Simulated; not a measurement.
# SiPdPt3: from a guess to a relaxed structure

Aim: relax a trial structure of SiPdPt3 and see where it ends.

Computed with an electronic-structure code (DFT PBE, scalar-relativistic, plane waves, PAW, unless a step's input says otherwise).

## 1. The system as given

The structure is cubic, space group Pm-3m (No. 221). The conventional cell has a = 4.564 Å, b = 4.564 Å, c = 4.564 Å, α = 90.00°, β = 90.00°, γ = 90.00°. Si (site symmetry m-3m) is surrounded by 6 Pt at 2.28 Å. Pd (site symmetry m-3m) is surrounded by 12 Pt at 3.23 Å. Around Pt (site symmetry 4/mmm) lie 2 Si at 2.28 Å.

As a file:

```xyz
5
Lattice="4.5643 0.0000 0.0000 0.0000 4.5643 0.0000 0.0000 0.0000 4.5643" Properties=species:S:1:pos:R:3 pbc="T T T"
Si    2.2822    2.2822    2.2822
Pd    0.0000    0.0000    0.0000
Pt    0.0000    2.2822    2.2822
Pt    2.2822    0.0000    2.2822
Pt    2.2822    2.2822    0.0000
```

A structure generator made this guess: random cell by space group and Wyckoff sites (Pm-3m, No. 221). Lengths come from tabulated atomic sizes and are only a guess.

## 2. Probe: one point on a coarse mesh

The input, input.yaml:

```yaml
crystal:
  lattice:
    - [4.56433486, 0.0, 0.0]
    - [0.0, 4.56433486, 0.0]
    - [0.0, 0.0, 4.56433486]
  atoms:
    - { symbol: Si, position: [0.5, 0.5, 0.5] }
    - { symbol: Pd, position: [0.0, 0.0, 0.0] }
    - { symbol: Pt, position: [0.0, 0.5, 0.5] }
    - { symbol: Pt, position: [0.5, 0.0, 0.5] }
    - { symbol: Pt, position: [0.5, 0.5, 0.0] }
basis:
  ecutwfc: 420
kpoints:
  mp_grid: { grid: [4, 4, 4] }
hamiltonian:
  xc: pbe
scf:
  occupations: { method: gaussian, width: 0.1 }
  lower_state_search: "off"
output:
  forces: true
  stress: true
  eigenvalues: true
```

The run is started by

```sh
$ dft run input.yaml --threads 1 --pin off --max-ram 2560MiB --backend cpu --events-out ev --progress --plain --runs-dir out
```

The program printed, cut to the lines that bear on the results:

```text
Warning: RAYON_NUM_THREADS=1 ignored (pool sized by the plan → 1); use --threads N
[...]
Pseudopotentials: kind: paw
Pseudopotential: Si, paw, valence charge 4, recommended cutoff 420 eV (normal), Si.paw
Pseudopotential: Pd, paw, valence charge 18, recommended cutoff 420 eV (normal), Pd.paw
Pseudopotential: Pt, paw, valence charge 18, recommended cutoff 420 eV (normal), Pt.paw
Functional definition: PBE
[...]
Crystal: 5 atoms, lattice volume = 95.089 Å³
Basis set: ecut = 420 eV, 1863 PW (Γ), exchange–correlation on 64×64×64 points (8 copies of the dense FFT grid, shifted against one another)
Bands: 46, of which v1, the nominal top of the filled ones, is band 38 counted from 1 (37 counted from 0)
Symmetry: 48 space group operations
Space group: Pm-3m (ITA 221), of the structure as read, at distance tolerance 4.6e-5 Å
k-points: 10 of 64
[...]
SCF iter   1: F=—  HF=-45176.235654 eV  |F-HF|=—  |Δ(HF+E_count)|=         —  Δρ=1.73e-2  dr2=6.34e-1  ethr=1.77e-3  ⟨swp⟩=6.0  Hψ=1785  notcnv=0  defer=2
[...]
SCF iter   8: F=-45176.185260 eV  HF=-45176.185260 eV  |F-HF|=1.68e-9  |Δ(HF+E_count)|=   1.09e-7  Δρ=6.56e-6  dr2=5.18e-8  ethr=1.32e-10  ⟨swp⟩=8.1  Hψ=1847  notcnv=0
[...]
SCF converged after 8 iterations
Free energy (F): -45176.185260 eV
[...]
E sigma→0 (E₀):  -45176.165683 eV
Entropy (-TS):   -0.039154 eV (-7.831 meV/atom)
Fermi energy:    14.175159 eV
[...]
--- Forces (eV/Å), atoms counted from 1 ---
  atom   1  Si     0.00000000    -0.00000000    -0.00000000
  atom   2  Pd    -0.00000000    -0.00000000    -0.00000000
  atom   3  Pt     0.00000000     0.00000000     0.00000000
  atom   4  Pt     0.00000000    -0.00000000     0.00000000
  atom   5  Pt     0.00000000    -0.00000000     0.00000000
[...]
--- Stress (GPa, compression-positive) ---
       -5.761901       0.000000       0.000000
       -0.000000      -5.761901       0.000000
        0.000000       0.000000      -5.761901
  P = ⅓ Tr σ = -5.7619 GPa (-57.619 kbar)
--- Band table (eV; the first three rows and the last of 10) ---
[...]
```

Wall time 1.3 s (1 thread of Intel Xeon 6975P-C (Granite Rapids), shared host); peak memory 0.41 GiB.

Read-out: pressure -5.8 GPa, largest force 0.00 eV/Å, gap on this mesh none (metal). A cheap, loose relaxation comes first.

## 3. Coarse relaxation

Edit input.yaml of step 2 so:

```diff
@@ -24 +24,6 @@
   eigenvalues: true
+relax:
+  adjacent_minimum: "off"
+  f_tol: 0.04
+  max_steps: 70
+  cell: { stress_tol: 0.4 }
```

The run is started by

```sh
$ dft run input.yaml --threads 1 --pin off --max-ram 2560MiB --backend cpu --events-out ev --progress --plain --runs-dir out
```

The program printed:

```text
Warning: RAYON_NUM_THREADS=1 ignored (pool sized by the plan → 1); use --threads N
Engine: dft, x86_64-unknown-linux-gnu
[... 5 set-up lines as earlier in the session ...]
  parameter kappa = 0.804
  parameter beta = 0.06672455060314922
  exchange = pbe_x(kappa = kappa, mu = beta*pi^2/3)
  correlation = pbe_c(beta = beta)
Crystal: 5 atoms, lattice volume = 95.089 Å³
Basis set: ecut = 420 eV, 1863 PW (Γ), exchange–correlation on 64×64×64 points (8 copies of the dense FFT grid, shifted against one another)
Bands: 46, of which v1, the nominal top of the filled ones, is band 38 counted from 1 (37 counted from 0)
[... 2 set-up lines as earlier in the session ...]
k-points: 10 of 64
Non-local potential: Si, projectors of the file, l = 0: 2, l = 1: 2, l = 2: 2
Non-local potential: Pd, projectors of the file, l = 0: 2, l = 1: 2, l = 2: 2, l = 3: 1
Non-local potential: Pt, projectors of the file, l = 0: 3, l = 1: 2, l = 2: 2, l = 3: 1
PAW form: soft (Blöchl's): semilocal exchange-correlation on the pseudo side does not see the compensation charge
PAW one-centre angular grid: Si, 110 points (default); XC on 64 Gauss nodes
PAW one-centre angular grid: Pd, 590 points (default); XC on 64 Gauss nodes
PAW one-centre angular grid: Pt, 590 points (default); XC on 64 Gauss nodes
Initial density: superposition of atomic densities (neutral atoms: chi_scale 0, normalization atom), corrected by the library's trained network
Initial wavefunctions: pseudopotential atomic-orbital guess
Functional: x = pbe(κ = 0.804, μ = 0.2195149727645171), c = pbe(β = 0.06672455060314922)
SCF iter   1: F=—  HF=-45176.235654 eV  |F-HF|=—  |Δ(HF+E_count)|=         —  Δρ=1.73e-2  dr2=6.34e-1  ethr=1.77e-3  ⟨swp⟩=6.0  Hψ=1785  notcnv=0  defer=2
preconditioner: auto → Resta (q_TF=auto, 2.628 Å⁻¹)  ε∞=14.1  [insulator: Δε(μ)=0.102 eV  Ē_g=6.976 eV  σ=0.100 eV  W_gap=0.53  n_scr=26 (ndim 8)  ℏωp=25.3 eV  f_vac=0.000  D(μ)=3.63/eV (n_scr^D=26)  ε∞_Penn≈14.1]
SCF iter   2: F=—  HF=-45176.192430 eV  |F-HF|=—  |Δ(HF+E_count)|=   4.32e-2  Δρ=4.90e-3  dr2=7.49e-2  ethr=8.35e-4  ⟨swp⟩=1.1  Hψ=542  notcnv=0  defer=5
preconditioner: auto → Kerker (q_TF=auto, 2.628 Å⁻¹)  [metal: Δε(μ)=0.082 eV  Ē_g=6.961 eV  σ=0.100 eV  W_gap=0.42  n_scr=26 (ndim 8)  ℏωp=25.3 eV  f_vac=0.000  D(μ)=6.49/eV (n_scr^D=80)]
SCF iter   3: F=—  HF=-45176.185993 eV  |F-HF|=—  |Δ(HF+E_count)|=   6.44e-3  Δρ=2.09e-3  dr2=3.14e-3  ethr=9.86e-5  ⟨swp⟩=1.0  Hψ=443  notcnv=0  defer=5
SCF iter   4: F=—  HF=-45176.185562 eV  |F-HF|=—  |Δ(HF+E_count)|=   4.31e-4  Δρ=1.13e-3  dr2=3.37e-3  ethr=4.14e-6  ⟨swp⟩=2.0  Hψ=692  notcnv=0  defer=5
SCF iter   5: F=—  HF=-45176.185369 eV  |F-HF|=—  |Δ(HF+E_count)|=   1.93e-4  Δρ=5.16e-4  dr2=4.71e-4  ethr=4.14e-6  ⟨swp⟩=1.0  Hψ=443  notcnv=0  defer=5
SCF iter   6: F=—  HF=-45176.185348 eV  |F-HF|=—  |Δ(HF+E_count)|=   2.15e-5  Δρ=2.26e-4  dr2=9.70e-5  ethr=6.20e-7  ⟨swp⟩=1.3  Hψ=447  notcnv=0  defer=5
SCF iter   7: F=—  HF=-45176.185260 eV  |F-HF|=—  |Δ(HF+E_count)|=   8.77e-5  Δρ=4.05e-5  dr2=2.72e-6  ethr=1.28e-7  ⟨swp⟩=1.0  Hψ=443  notcnv=0  defer=5
SCF iter   8: F=-45176.185260 eV  HF=-45176.185260 eV  |F-HF|=1.68e-9  |Δ(HF+E_count)|=   1.09e-7  Δρ=6.56e-6  dr2=5.18e-8  ethr=1.32e-10  ⟨swp⟩=8.1  Hψ=1847  notcnv=0
SCF 1 converged in 8 iterations: F = -45176.185260 eV  dr2 = 5.18e-8
relax step   1: F+E_penalty+E_count = -45176.18525997 eV  Δ(F+E_penalty+E_count) = +0.000e0 eV  max|allowed force component| = 8.291e-29 eV/Å  Δτ_max = 0.0000 Å  P = -5.762 GPa  Ω = 95.089 Å³  (8 SCF iters, dr2 threshold 1.00e-7 eV, accepted)
Crystal: 5 atoms, lattice volume = 90.234 Å³
Basis set: ecut = 420 eV, 1791 PW (Γ), exchange–correlation on 64×64×64 points (8 copies of the dense FFT grid, shifted against one another)
Initial density: handed on by an earlier stage of this run
Initial wavefunctions: those handed on with the density
iter 1 solved again at ethr=2.28e-4 eV; its pass at ethr=3.10e-3 eV (dr2=1.73e-1 eV) is discarded
SCF iter   1: F=—  HF=-45176.288835 eV  |F-HF|=—  |Δ(HF+E_count)|=         —  Δρ=9.75e-3  dr2=1.76e-1  ethr=2.28e-4  ⟨swp⟩=1.5  Hψ=1979  notcnv=0
preconditioner: auto → Kerker (q_TF=auto, 2.651 Å⁻¹)  [metal: Δε(μ)=0.040 eV  Ē_g=7.297 eV  σ=0.100 eV  W_gap=0.22  n_scr=26 (ndim 8)  ℏωp=25.9 eV  f_vac=0.000  D(μ)=8.74/eV (n_scr^D=92)]
SCF iter   2: F=—  HF=-45176.276666 eV  |F-HF|=—  |Δ(HF+E_count)|=   1.22e-2  Δρ=4.75e-3  dr2=4.96e-2  ethr=2.28e-4  ⟨swp⟩=1.0  Hψ=460  notcnv=0
SCF iter   3: F=—  HF=-45176.271291 eV  |F-HF|=—  |Δ(HF+E_count)|=   5.37e-3  Δρ=1.11e-3  dr2=3.06e-3  ethr=6.52e-5  ⟨swp⟩=1.0  Hψ=460  notcnv=0
SCF iter   4: F=—  HF=-45176.271038 eV  |F-HF|=—  |Δ(HF+E_count)|=   2.53e-4  Δρ=1.97e-4  dr2=2.60e-5  ethr=4.03e-6  ⟨swp⟩=1.8  Hψ=503  notcnv=0
SCF iter   5: F=—  HF=-45176.270955 eV  |F-HF|=—  |Δ(HF+E_count)|=   8.23e-5  Δρ=4.68e-5  dr2=2.13e-6  ethr=3.43e-8  ⟨swp⟩=2.2  Hψ=679  notcnv=0
SCF iter   6: F=-45176.270955 eV  HF=-45176.270955 eV  |F-HF|=7.80e-8  |Δ(HF+E_count)|=   1.16e-7  Δρ=1.13e-5  dr2=1.79e-7  ethr=6.58e-10  ⟨swp⟩=6.1  Hψ=1801  notcnv=0
SCF 2 converged in 6 iterations: F = -45176.270955 eV  dr2 = 1.79e-7
relax step   2: F+E_penalty+E_count = -45176.27095507 eV  Δ(F+E_penalty+E_count) = -8.570e-2 eV  max|allowed force component| = 1.128e-29 eV/Å  Δτ_max = 0.0000 Å  P = +0.553 GPa  Ω = 90.234 Å³  energy of the carried Pulay correction = +1.585e-3 eV  (6 SCF iters, dr2 threshold 5.00e-7 eV, accepted)
Crystal: 5 atoms, lattice volume = 90.639 Å³
iter 1 solved again at ethr=1.40e-6 eV; its pass at ethr=3.10e-3 eV (dr2=1.06e-3 eV) is discarded
SCF iter   1: F=—  HF=-45176.271664 eV  |F-HF|=—  |Δ(HF+E_count)|=         —  Δρ=7.97e-4  dr2=1.18e-3  ethr=1.40e-6  ⟨swp⟩=2.2  Hψ=1848  notcnv=0
preconditioner: auto → Kerker (q_TF=auto, 2.649 Å⁻¹)  [metal: Δε(μ)=0.094 eV  Ē_g=7.371 eV  σ=0.100 eV  W_gap=0.44  n_scr=26 (ndim 8)  ℏωp=25.9 eV  f_vac=0.000  D(μ)=7.42/eV (n_scr^D=80)]
SCF iter   2: F=—  HF=-45176.271575 eV  |F-HF|=—  |Δ(HF+E_count)|=   8.95e-5  Δρ=3.79e-4  dr2=3.21e-4  ethr=1.40e-6  ⟨swp⟩=1.0  Hψ=460  notcnv=0
SCF iter   3: F=—  HF=-45176.271449 eV  |F-HF|=—  |Δ(HF+E_count)|=   1.26e-4  Δρ=8.91e-5  dr2=1.84e-5  ethr=4.22e-7  ⟨swp⟩=1.0  Hψ=460  notcnv=0
iter 4 did not close the SCF: its close was put off for the readings that it lacked (scf_convergence_deferred on its scf_iter line)
SCF iter   4: F=-45176.271446 eV  HF=-45176.271446 eV  |F-HF|=1.46e-7  |Δ(HF+E_count)|=   2.30e-6  Δρ=2.06e-5  dr2=2.90e-7  ethr=2.42e-8  ⟨swp⟩=1.7  Hψ=491  notcnv=0
iter 5 did not close the SCF: its close was put off for the readings that it lacked (scf_convergence_deferred on its scf_iter line)
SCF iter   5: F=-45176.271446 eV  HF=-45176.271446 eV  |F-HF|=1.57e-8  |Δ(HF+E_count)|=   8.80e-9  Δρ=4.71e-6  dr2=2.56e-8  ethr=3.81e-10  ⟨swp⟩=2.0  Hψ=687  notcnv=0
SCF iter   6: F=-45176.271446 eV  HF=-45176.271446 eV  |F-HF|=1.24e-10  |Δ(HF+E_count)|=  5.38e-10  Δρ=1.23e-6  dr2=1.46e-9  ethr=3.37e-11  ⟨swp⟩=2.4  Hψ=1213  notcnv=0
SCF 3 converged in 6 iterations: F = -45176.271446 eV  dr2 = 1.46e-9
relax step   3: F+E_penalty+E_count = -45176.27144647 eV  Δ(F+E_penalty+E_count) = -4.914e-4 eV  max|allowed force component| = 1.641e-29 eV/Å  Δτ_max = 0.0000 Å  P = -0.055 GPa  Ω = 90.639 Å³  energy of the carried Pulay correction = +1.449e-3 eV  (6 SCF iters, dr2 threshold 5.00e-7 eV, accepted)
Initial wavefunctions: pseudopotential atomic-orbital guess (no wavefunctions were taken with the density)
iter 1 solved again at ethr=3.02e-7 eV; its pass at ethr=3.10e-3 eV (dr2=2.30e-4 eV) is discarded
SCF iter   1: F=—  HF=-45176.269922 eV  |F-HF|=—  |Δ(HF+E_count)|=         —  Δρ=1.26e-4  dr2=2.47e-6  ethr=3.02e-7  ⟨swp⟩=2.9  Hψ=2817  notcnv=0
preconditioner: auto → Kerker (q_TF=auto, 2.649 Å⁻¹)  [metal: Δε(μ)=0.091 eV  Ē_g=7.369 eV  σ=0.100 eV  W_gap=0.43  n_scr=26 (ndim 8)  ℏωp=25.9 eV  f_vac=0.000  D(μ)=7.56/eV (n_scr^D=80)]
SCF iter   2: F=—  HF=-45176.269825 eV  |F-HF|=—  |Δ(HF+E_count)|=   9.73e-5  Δρ=6.51e-5  dr2=6.47e-7  ethr=3.25e-9  ⟨swp⟩=2.3  Hψ=771  notcnv=0
SCF iter   3: F=—  HF=-45176.269825 eV  |F-HF|=—  |Δ(HF+E_count)|=   3.39e-7  Δρ=7.16e-6  dr2=9.91e-9  ethr=8.51e-10  ⟨swp⟩=3.0  Hψ=843  notcnv=0
iter 4 did not close the SCF: its close was put off for the readings that it lacked (scf_convergence_deferred on its scf_iter line)
SCF iter   4: F=-45176.269826 eV  HF=-45176.269826 eV  |F-HF|=4.95e-10  |Δ(HF+E_count)|=   9.00e-9  Δρ=1.03e-6  dr2=1.13e-9  ethr=1.30e-11  ⟨swp⟩=2.4  Hψ=798  notcnv=0
iter 5 did not close the SCF: its close was put off for the readings that it lacked (scf_convergence_deferred on its scf_iter line)
SCF iter   5: F=-45176.269826 eV  HF=-45176.269826 eV  |F-HF|=1.31e-10  |Δ(HF+E_count)|=  1.24e-10  Δρ=2.89e-7  dr2=2.14e-10  ethr=1.49e-12  ⟨swp⟩=1.1  Hψ=461  notcnv=0
SCF iter   6: F=-45176.269826 eV  HF=-45176.269826 eV  |F-HF|=1.46e-11  |Δ(HF+E_count)|=  2.18e-11  Δρ=5.69e-8  dr2=5.25e-12  ethr=1.00e-12  ⟨swp⟩=2.7  Hψ=1267  notcnv=0
SCF 4 converged in 6 iterations: F = -45176.269826 eV  dr2 = 5.25e-12
relax step   4: F+E_penalty+E_count = -45176.26982551 eV  Δ(F+E_penalty+E_count) = +1.621e-3 eV  max|allowed force component| = 1.770e-29 eV/Å  Δτ_max = 0.0000 Å  P = -0.046 GPa  Ω = 90.639 Å³  stress off target by 4.62e-2 GPa  SCF on the basis re-selected at this cell (its energy is not comparable with the rows above)  (6 SCF iters)
basis re-selected at this cell: Δ(F+E_penalty+E_count) = +1.621e-3 eV, ΔP = +0.009 GPa vs the last step (what re-selecting the basis moved, of the pressure what is left beyond the Pulay correction that the steps carried, after the strain that the cell walked since its last selection, with what the two solves' SCF thresholds leave and, on support functions, any second-order correction that the steps lacked; it is no measure of the basis error at this ecutwfc). This SCF's stress stands 4.62e-2 GPa from its target on what of the cell is left free (relax.cell.stress_tol is 4.00e-1 GPa) and its largest allowed force component is 1.77e-29 eV/Å (relax.f_tol is 4.00e-2 eV/Å): within both
SCF converged after 6 iterations
Free energy (F): -45176.269826 eV
Harris-Foulkes:  -45176.269826 eV  (|F-HF|=1.46e-11)
Internal energy: -45176.232005 eV  (E = F + TS)
E sigma→0 (E₀):  -45176.250915 eV
Entropy (-TS):   -0.037820 eV (-7.564 meV/atom)
Fermi energy:    15.185178 eV
--- Per-component energies (eV) ---
  E_band       = -962.581694
  E_kinetic    = 2472.145252
  E_local      = -8109.575069  (includes V_loc(G=0)·N_el)
  E_nonlocal   = 849.261916
  E_hartree    = 3095.115694
  E_xc         = -1006.810443
  E_vxc        = -1163.173478  (∫ρ·V_xc dr)
  E_paw        = -32628.211278  (= ΣΔE_a)
  E_vpaw       = -1201.472561  (= ΣTr[D̂ρ^β])
  E_aug_tail   = 0.000772  (compensation charges beyond the density's cutoff)
  E_ewald      = -9848.158849
  E_smearing   = -0.037820  (= −TS)
  E_closure    = 0.000000  (closes the sum)
  Σ components = -45176.269826   (vs F -45176.269826, Δ=0.00e0)
--- Forces (eV/Å), atoms counted from 1 ---
  atom   1  Si     0.00000000     0.00000000     0.00000000
  atom   2  Pd     0.00000000    -0.00000000     0.00000000
  atom   3  Pt    -0.00000000    -0.00000000     0.00000000
  atom   4  Pt     0.00000000     0.00000000     0.00000000
  atom   5  Pt     0.00000000    -0.00000000     0.00000000
  max |Σ_I F_I| component: 2.72e-29 eV/Å
--- Stress (GPa, compression-positive) ---
       -0.046156      -0.000000       0.000000
       -0.000000      -0.046156       0.000000
        0.000000       0.000000      -0.046156
  P = ⅓ Tr σ = -0.0462 GPa (-0.462 kbar)
--- Band table (eV; the first three rows and the last of 10) ---
  k-point 0: bands = ["-82.7385", "-82.7347", "-82.7347", "-67.7568", "-37.4682", "-37.4682", "-37.4682", "-36.7823", "-36.7823", "-36.7823", "-36.7751", "-36.7751", "-36.7751", "-33.5056", "-33.5056", "-33.5056", "3.4399", "9.7993", "10.3639", "10.3639", "10.3639", "11.2949", "11.2949", "11.9738", "11.9738", "12.7898", "12.7898", "12.7898", "13.5075", "13.5075", "13.5075", "14.2566", "14.2566", "14.2566", "14.6477", "14.6575", "14.6575", "15.1506", "15.1506", "15.1506", "18.6279", "18.6279", "20.6797", "21.0507", "21.0507", "21.0507"]
  k-point 1: bands = ["-82.7380", "-82.7350", "-82.7347", "-67.7568", "-37.4691", "-37.4678", "-37.4678", "-36.7833", "-36.7815", "-36.7815", "-36.7764", "-36.7764", "-36.7752", "-33.5059", "-33.5057", "-33.5057", "3.8468", "9.9131", "10.3963", "10.4690", "10.5471", "10.5471", "11.4724", "11.6725", "11.9987", "12.3389", "12.3389", "12.6217", "13.0227", "13.0227", "13.4497", "14.2572", "14.3056", "14.5770", "14.5770", "14.6215", "14.6289", "15.1518", "15.7358", "15.7358", "18.2202", "19.3007", "19.9361", "21.4097", "21.4097", "22.7792"]
  k-point 2: bands = ["-82.7372", "-82.7356", "-82.7347", "-67.7568", "-37.4701", "-37.4673", "-37.4673", "-36.7844", "-36.7797", "-36.7797", "-36.7786", "-36.7786", "-36.7754", "-33.5063", "-33.5058", "-33.5058", "4.3968", "8.6552", "10.5913", "10.9174", "10.9174", "11.1940", "11.2258", "11.5401", "11.5401", "12.0242", "12.2573", "12.4376", "12.9529", "13.3654", "13.3654", "13.7279", "14.0336", "14.0336", "14.2578", "14.3461", "14.5996", "15.1531", "16.6636", "16.6636", "17.8629", "19.6021", "19.6552", "21.3313", "21.3313", "23.4871"]
  k-point 9: bands = ["-82.7356", "-82.7356", "-82.7356", "-67.7568", "-37.5357", "-37.4369", "-37.4369", "-36.8084", "-36.8084", "-36.8084", "-36.7515", "-36.7515", "-36.7515", "-33.5058", "-33.5058", "-33.5058", "7.4169", "7.8368", "7.8368", "7.8368", "11.1594", "11.7487", "11.7487", "11.7487", "12.2551", "12.2551", "12.2551", "13.2506", "13.2506", "14.3335", "14.3335", "14.3335", "14.3731", "14.3731", "14.3731", "14.9504", "14.9504", "15.3917", "15.3917", "15.3917", "16.9807", "16.9807", "16.9807", "20.0244", "25.1347", "25.1347"]
--- Relaxed structure (3 steps of the walk, 3 accepted, 1 SCFs on fresh bases) ---
  F+E_penalty+E_count = -45176.26982551 eV   max|allowed force component| = 1.770e-29 eV/Å   (the final SCF, on the basis selected at the relaxed cell)
  cell:  # Å, volume = 90.6395 Å³
    - [4.491993706354257, 2.0864241064195054e-34, 6.7407548053553255e-34]
    - [1.4444474582904267e-34, 4.491993706354257, 0.0]
    - [7.382731453484404e-34, 0.0, 4.491993706354257]
  atoms:
    - { symbol: Si, position: [0.5, 0.5, 0.5] }
    - { symbol: Pd, position: [-3.5865914814380474e-35, 2.681152945686038e-36, 8.790665395661325e-37] }
    - { symbol: Pt, position: [1.6878077559722598e-35, 0.5, 0.5] }
    - { symbol: Pt, position: [0.5, -6.153465777074476e-37, 0.5] }
    - { symbol: Pt, position: [0.5, 0.5, -1.2080896489616724e-48] }
```

Run time: 5.8 s. Hardware: 1 thread of Intel Xeon 6975P-C (Granite Rapids), shared host; peak memory 0.43 GiB.

Relaxation path:

```csv
step,E - E(step 1) (eV/cell),largest force component (eV/Å),pressure (GPa),volume (Å³)
1,0.0000,0.0000,-5.76,95.09
2,-0.0857,0.0000,0.55,90.23
3,-0.0862,0.0000,-0.06,90.64
4,-0.0846,0.0000,-0.05,90.64
```

Step 1 is the start. Step 4 repeats the geometry before it on a plane-wave basis chosen anew for that cell, so its energy need not be comparable with the rows above.

|  | before | after | change |
| --- | --- | --- | --- |
| a (Å) | 4.564 | 4.492 | -1.6 % |
| b (Å) | 4.564 | 4.492 | -1.6 % |
| c (Å) | 4.564 | 4.492 | -1.6 % |
| volume (Å³/atom) | 19.02 | 18.13 | -4.7 % |
| shortest distance (Å) | 2.282 | 2.246 | -1.6 % |
| space group (0.01 Å) | Pm-3m | Pm-3m | same |

Forces and stress were held to the start's 48 operations: a distortion of lower symmetry was not tested.

[end of part 1 of 2]
